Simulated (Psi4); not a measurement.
# Cu2 (SMILES [Cu][Cu]): levels of theory compared

Wanted: a comparison of 6 runs (HF/def2-SVP, PBE0/def2-SVP, TPSS/def2-SVP, revPBE/pcseg-1, wB97X-D3(0)/aug-cc-pVDZ-DK, TPSSh-D3(BJ)/cc-pwCVTZ-DK) of Cu2. 

The calculation is run with Psi4 1.11.

## (1) The system as given

The species is Cu2 (2 atoms), meant as a singlet with charge 0. As SMILES, `[Cu][Cu]`. The bond length is the measured one.

Bond lengths: Cu1–Cu2 2.220 Å.

## (2) Energy and gradient at HF/def2-SVP (run 1)

File cu2.inp:

```
memory 1600 mb

molecule {
  0 1
  Cu     0.000000     0.000000     0.000000
  Cu     0.000000     0.000000     2.219700
  symmetry c1
  no_reorient
  no_com
}

set {
  basis         def2-SVP
  puream        true
  e_convergence 1e-09
  d_convergence 1e-08
  scf_type      pk
}

E, wfn = gradient('scf', return_wfn=True)
oeprop(wfn, 'LOWDIN_CHARGES', 'MULLIKEN_CHARGES', 'QUADRUPOLE')
```

Started as:

```sh
$ psi4 -i cu2.inp -o cu2.out -n 1
```

cu2.out:

```text
[...]
  Running in c1 symmetry.
[...]
  Nuclear repulsion =  200.494676836270656
[...]
  Multiplicity = 1
[...]
  Nalpha       = 29
  Nbeta        = 29
[...]
    Number of basis functions: 62
[...]
   @RHF iter   1: -3274.12270011580176   -3.86456e+00   4.36279e-02 DIIS/ADIIS
[...]
   @RHF iter  13: -3277.39490217645925   -2.63753e-11   9.25240e-09 DIIS
[...]
    Orbital Energies [Eh]
    ---------------------
    Doubly Occupied:
       1A   -328.751529     2A   -328.751502     3A    -40.789758
       4A    -40.789752     5A    -35.599652     6A    -35.599643
       7A    -35.599633     8A    -35.599633     9A    -35.599611
      10A    -35.599611    11A     -4.985828    12A     -4.984985
      13A     -3.305129    14A     -3.298346    15A     -3.298346
      16A     -3.297998    17A     -3.297748    18A     -3.297748
      19A     -0.494439    20A     -0.484208    21A     -0.484208
      22A     -0.467321    23A     -0.467321    24A     -0.460742
      25A     -0.460742    26A     -0.445611    27A     -0.445611
      28A     -0.434651    29A     -0.228709
[...]
  @RHF Final Energy: -3277.39490217645925
   => Energetics <=
    Nuclear Repulsion Energy =            200.4946768362706564
    One-Electron Energy =               -4981.1391197895318328
    Two-Electron Energy =                1503.2495407768021778
    Total Energy =                      -3277.3949021764592544
[...]
  -Total Gradient:
     Atom            X                  Y                   Z
    ------   -----------------  -----------------  -----------------
       1        0.000000000000    -0.000000000000     0.024222899942
       2       -0.000000000000     0.000000000000    -0.024222899812
[...]
 Multipole Moments:
 ------------------------------------------------------------------------------------
     Multipole            Electronic (a.u.)      Nuclear  (a.u.)        Total (a.u.)
 ------------------------------------------------------------------------------------
 L = 1.  Multiply by 2.5417464519 to convert [e a0] to [Debye]
 Dipole X            :         -0.0000000            0.0000000           -0.0000000
 Dipole Y            :          0.0000000            0.0000000            0.0000000
 Dipole Z            :       -121.6441273          121.6441273           -0.0000000
 Magnitude           :                                                    0.0000000
 L = 2.  Multiply by 1.3450342976 to convert [e a0^2] to [Debye ang]
 Quadrupole XX       :        -20.9995146            0.0000000          -20.9995146
 Quadrupole XY       :         -0.0000000            0.0000000           -0.0000000
[...]
  Mulliken Charges: (a.u.)
   Center  Symbol    Alpha    Beta     Spin     Total
       1    CU    14.50000 14.50000  0.00000  0.00000
       2    CU    14.50000 14.50000  0.00000 -0.00000
   Total alpha = 29.00000, Total beta = 29.00000, Total charge =  0.00000
  Lowdin Charges: (a.u.)
   Center  Symbol    Alpha    Beta     Spin     Total
       1    CU    14.50000 14.50000  0.00000  0.00000
       2    CU    14.50000 14.50000  0.00000 -0.00000
  Total alpha = 29.00000, Total beta = 29.00000, Total charge =  0.00000
[...]
```

Wall time 3.6 s (1 thread of AMD EPYC 9R14 (Zen 4), shared host); peak memory 0.23 GiB.

## (3) Energy and gradient at PBE0/def2-SVP (run 2)

File input.in:

```
memory 1600 MB

molecule mol {
  Cu     0.000000     0.000000     0.000000
  Cu     0.000000     0.000000     2.219700
  symmetry c1
  no_reorient
  no_com
}

set globals {
  basis def2-SVP
  puream true
  e_convergence 1e-09
  d_convergence 1e-08
  scf_type pk
  dft_radial_points 99
  dft_spherical_points 590
}

e_tot, wfn = gradient("pbe0", return_wfn=True)
print_variables()
```

Started as:

```sh
$ psi4 input.in input.out -n 1
```

input.out:

```text
[...]
  Running in c1 symmetry.
[...]
  Nuclear repulsion =  200.494676836270656
[...]
  Multiplicity = 1
[...]
  Nalpha       = 29
  Nbeta        = 29
[...]
    Number of basis functions: 62
[...]
   @RKS iter   1: -3276.08951313828447   -1.40281e+00   4.64658e-02 DIIS/ADIIS
[...]
   @RKS iter  12: -3280.05405001561439    2.72848e-12   1.51528e-09 DIIS
[...]
    Orbital Energies [Eh]
    ---------------------
    Doubly Occupied:
       1A   -323.277804     2A   -323.277775     3A    -38.879264
       4A    -38.879241     5A    -34.060398     6A    -34.060397
       7A    -34.058950     8A    -34.058950     9A    -34.058925
      10A    -34.058925    11A     -4.280078    12A     -4.279365
      13A     -2.766523    14A     -2.760730    15A     -2.757985
      16A     -2.757985    17A     -2.757473    18A     -2.757473
      19A     -0.263551    20A     -0.249025    21A     -0.249025
      22A     -0.229399    23A     -0.229399    24A     -0.222908
      25A     -0.222908    26A     -0.213788    27A     -0.213788
      28A     -0.209688    29A     -0.193413
[...]
  @RKS Final Energy: -3280.05405001561439
   => Energetics <=
    Nuclear Repulsion Energy =            200.4946768362706564
    One-Electron Energy =               -4977.6780754082310523
    Two-Electron Energy =                1598.2963774357092461
    DFT Exchange-Correlation Energy =    -101.1670288793635990
    Empirical Dispersion Energy =           0.0000000000000000
    VV10 Nonlocal Energy =                  0.0000000000000000
    Total Energy =                      -3280.0540500156143935
[...]
 Multipole Moments:
 ------------------------------------------------------------------------------------
     Multipole            Electronic (a.u.)      Nuclear  (a.u.)        Total (a.u.)
 ------------------------------------------------------------------------------------
 L = 1.  Multiply by 2.5417464519 to convert [e a0] to [Debye]
 Dipole X            :         -0.0000000            0.0000000           -0.0000000
 Dipole Y            :         -0.0000000            0.0000000           -0.0000000
 Dipole Z            :       -121.6441273          121.6441273           -0.0000000
 Magnitude           :                                                    0.0000000
[...]
  -Total Gradient:
     Atom            X                  Y                   Z
    ------   -----------------  -----------------  -----------------
       1       -0.000000000000    -0.000000000001     0.002021376729
       2       -0.000000000000    -0.000000000001    -0.002021376600
[...]
```

It took 6 s on 1 thread of AMD EPYC 9R14 (Zen 4), shared host; peak memory 0.38 GiB.

Run 3 isn't shown in full; the table further down has it.

## (4) Energy and one-electron properties at revPBE/pcseg-1 (sfX2C, density fitting) (run 4)

File calc.py:

```python
import psi4

psi4.set_memory('1600 MB')
psi4.set_num_threads(1)
psi4.set_output_file('output.dat', False)

geom = psi4.geometry("""
0 1
Cu     0.00000000     0.00000000     0.00000000
Cu     0.00000000     0.00000000     4.19462508
units bohr
symmetry c1
""")

psi4.set_options({
    'scf_type': 'df',
    'relativistic': 'x2c',
})

energy_value, wavefunction = psi4.energy("revpbe/pcseg-1", molecule=geom, return_wfn=True)
psi4.oeprop(wavefunction, "NO_OCCUPATIONS", "WIBERG_LOWDIN_INDICES", "MULLIKEN_CHARGES", "LOWDIN_CHARGES", title="REVPBE")
print('E =', round(energy_value, 9))
```

Started as:

```sh
$ python calc.py
```

output.dat, shortened:

```text
[...]
  Running in c1 symmetry.
[...]
  Nuclear repulsion =  200.494676868713157
[...]
  Multiplicity = 1
[...]
  Nalpha       = 29
  Nbeta        = 29
[...]
    Number of basis functions: 62
[...]
    WARNING: The X2C and Dirac Hamiltonians have substatially different eigenvalues!
             This is probably caused by the recontraction of the basis set.
[...]
   @DF-RKS iter   1: -3299.64883798939263   -7.07909e-01   4.10850e-02 ADIIS/DIIS
[...]
   @DF-RKS iter  11: -3303.57177779272661   -2.46014e-08   3.45296e-07 DIIS
[...]
  @DF-RKS Final Energy: -3303.57177779272661
   => Energetics <=
    Nuclear Repulsion Energy =            200.4946768687131566
    One-Electron Energy =               -5001.7428483151943510
    Two-Electron Energy =                1632.0037811557929217
    DFT Exchange-Correlation Energy =    -134.3273875020383912
    Empirical Dispersion Energy =           0.0000000000000000
    VV10 Nonlocal Energy =                  0.0000000000000000
    Total Energy =                      -3303.5717777927266070
[...]
 Multipole Moments:
 ------------------------------------------------------------------------------------
     Multipole            Electronic (a.u.)      Nuclear  (a.u.)        Total (a.u.)
 ------------------------------------------------------------------------------------
 L = 1.  Multiply by 2.5417464519 to convert [e a0] to [Debye]
 Dipole X            :         -0.0000000            0.0000000           -0.0000000
 Dipole Y            :         -0.0000000            0.0000000           -0.0000000
 Dipole Z            :         -0.0000267            0.0000000           -0.0000267
 Magnitude           :                                                    0.0000267
[...]
  Mulliken Charges: (a.u.)
   Center  Symbol    Alpha    Beta     Spin     Total
       1    CU    14.50000 14.50000  0.00000  0.00001
       2    CU    14.50000 14.50000  0.00000 -0.00001
   Total alpha = 29.00000, Total beta = 29.00000, Total charge = -0.00000
  Lowdin Charges: (a.u.)
   Center  Symbol    Alpha    Beta     Spin     Total
       1    CU    14.50000 14.50000  0.00000  0.00000
       2    CU    14.50000 14.50000  0.00000 -0.00000
  Total alpha = 29.00000, Total beta = 29.00000, Total charge = -0.00000
[...]
```

On the terminal:

```text
E = -3303.571777793
```

It took 2.5 s on 1 thread of AMD EPYC 9R14 (Zen 4), shared host; peak memory 0.29 GiB.

Atomic charges (e):

| atom | Löwdin | Mulliken |
| --- | --- | --- |
| Cu1 | +0.000 | +0.000 |
| Cu2 | -0.000 | -0.000 |

Run 5 isn't shown in full; the table further down has it.

## (5) A single-point energy at TPSSh-D3(BJ)/cc-pwCVTZ-DK (DKH2, density fitting) (run 6)

File input.json:

```json
{
 "schema_name": "qcschema_input",
 "schema_version": 1,
 "molecule": {
  "schema_name": "qcschema_molecule",
  "schema_version": 2,
  "symbols": ["Cu", "Cu"],
  "geometry": [0.0, 0.0, 0.0, 0.0, 0.0, 4.19462508],
  "molecular_charge": 0,
  "molecular_multiplicity": 1,
  "fix_com": true,
  "fix_orientation": true
 },
 "driver": "energy",
 "model": {
  "method": "tpssh-d3(bj)",
  "basis": "cc-pwCVTZ-DK"
 },
 "keywords": {
  "reference": "rks",
  "scf_type": "df",
  "relativistic": "dkh",
  "dkh_order": 2
 }
}
```

Started as:

```sh
$ psi4 --qcschema input.json -n 1 --memory 1600MB
```

stdout:

```text
[...]
  Running in c2v symmetry.
[...]
  Nuclear repulsion =  200.494676868713157
[...]
  Multiplicity = 1
[...]
  Nalpha       = 29
  Nbeta        = 29
[...]
    Number of basis functions: 204
[...]
   @DF-RKS iter   1: -3302.53659766926694    9.58010e-01   6.83569e-02 DIIS/ADIIS
[...]
   @DF-RKS iter  11: -3309.56979532161859   -2.27301e-07   9.30901e-07 DIIS
[...]
    Orbital Energies [Eh]
    ---------------------
    Doubly Occupied:
       1A1  -326.229540     2A1  -326.229518     3A1   -39.385151
       4A1   -39.385130     5A1   -33.931686     6A1   -33.931665
       1B2   -33.930530     1B1   -33.930530     2B2   -33.930509
       2B1   -33.930509     7A1    -4.344347     8A1    -4.343759
       9A1    -2.742881    10A1    -2.737759     3B2    -2.735158
       3B1    -2.735158     4B2    -2.734681     4B1    -2.734681
      11A1    -0.247853     5B2    -0.226168     5B1    -0.226168
       1A2    -0.206522    12A1    -0.206512     2A2    -0.198102
      13A1    -0.198092    14A1    -0.196707     6B2    -0.189973
       6B1    -0.189973    15A1    -0.187803
[...]
  @DF-RKS Final Energy: -3309.56979532161859
   => Energetics <=
    Nuclear Repulsion Energy =            200.4946768687131566
    One-Electron Energy =               -5012.5034791429079633
    Two-Electron Energy =                1625.2363804737296960
    DFT Exchange-Correlation Energy =    -122.7960399675957746
    Empirical Dispersion Energy =          -0.0013335535578528
    VV10 Nonlocal Energy =                  0.0000000000000000
    Total Energy =                      -3309.5697953216185851
[...]
 Multipole Moments:
 ------------------------------------------------------------------------------------
     Multipole            Electronic (a.u.)      Nuclear  (a.u.)        Total (a.u.)
 ------------------------------------------------------------------------------------
 L = 1.  Multiply by 2.5417464519 to convert [e a0] to [Debye]
 Dipole X            :          0.0000000            0.0000000            0.0000000
 Dipole Y            :          0.0000000            0.0000000            0.0000000
 Dipole Z            :       -121.6440247          121.6441273            0.0001027
 Magnitude           :                                                    0.0001027
[...]
```

The result, in JSON:

```text
{
 "driver": "energy",
 "model": {
  "method": "tpssh-d3(bj)",
  "basis": "cc-pwCVTZ-DK"
 },
 "success": true,
 "return_result": -3309.5697953216186,
 "properties": {
  "calcinfo_nbasis": 204,
  "calcinfo_nmo": 204,
  "calcinfo_nalpha": 29,
  "calcinfo_nbeta": 29,
  "calcinfo_natom": 2,
  "nuclear_repulsion_energy": 200.49467686871316,
  "return_energy": -3309.5697953216186,
  "scf_one_electron_energy": -5012.503479142908,
  "scf_two_electron_energy": 1625.2363804737297,
  "scf_xc_energy": -122.79603996759577,
  "scf_dispersion_correction_energy": -0.0013335535578527864,
  "scf_dipole_moment": [0.0, 0.0, 0.00010266874845399343],
  "scf_total_energy": -3309.5697953216186,
  "scf_iterations": 11
 }
}
```

It took 33 s on 1 thread of AMD EPYC 9R14 (Zen 4), shared host; peak memory 1.3 GiB.

## (6) Overview of the runs

| run | level | task | integrals | integral approximation | energy (Eh) | dipole moment (D) | HOMO energy (eV) | LUMO energy (eV) | wall time |
| --- | --- | --- | --- | --- | --- | --- | --- | --- | --- |
| 1 | HF/def2-SVP | gradient | pk | none | -3277.394902 | 0.00 | -6.22 | 0.45 | 3.6 s |
| 2 | PBE0/def2-SVP | gradient | pk | none | -3280.054050 | 0.00 | -5.26 | -1.75 | 6 s |
| 3 | TPSS/def2-SVP | gradient | pk | none | -3280.597778 | 0.00 | -3.64 | -2.30 | 9.9 s |
| 4 | revPBE/pcseg-1 (sfX2C, density fitting) | properties | df | program's default | -3303.571778 | 0.00 | -3.90 | -2.71 | 2.5 s |
| 5 | wB97X-D3(0)/aug-cc-pVDZ-DK (density fitting) | properties | df | program's default | -3266.124150 | 0.00 | -7.56 | -0.52 | 27 s |
| 6 | TPSSh-D3(BJ)/cc-pwCVTZ-DK (DKH2, density fitting) | energy | df | program's default | -3309.569795 | 0.00 | -5.11 | -2.47 | 33 s |

## (7) What came out

| quantity | value |
| --- | --- |
| run 6: total energy | -3309.56980 Eh |
| run 6: dipole moment | 0.00 D |
| run 6: HOMO energy | -5.11 eV |
| run 6: LUMO energy | -2.47 eV |
| run 6: HOMO–LUMO gap | 2.64 eV |
| run 6: dispersion energy | -3.50 kJ/mol |

What this shows: The HOMO–LUMO gap runs from 1.19 eV (revPBE/pcseg-1) to 7.04 eV (wB97X-D3(0)/aug-cc-pVDZ-DK). The two ends differ in method and basis and treatment of relativity. Totals of different functionals can't be ranked against each other. Some runs of one species differ in core potentials or relativity; totals across that change don't compare. In run 5 relativity is left out where basis or elements ask for it. All runs together took 82 s, the longest 33 s.
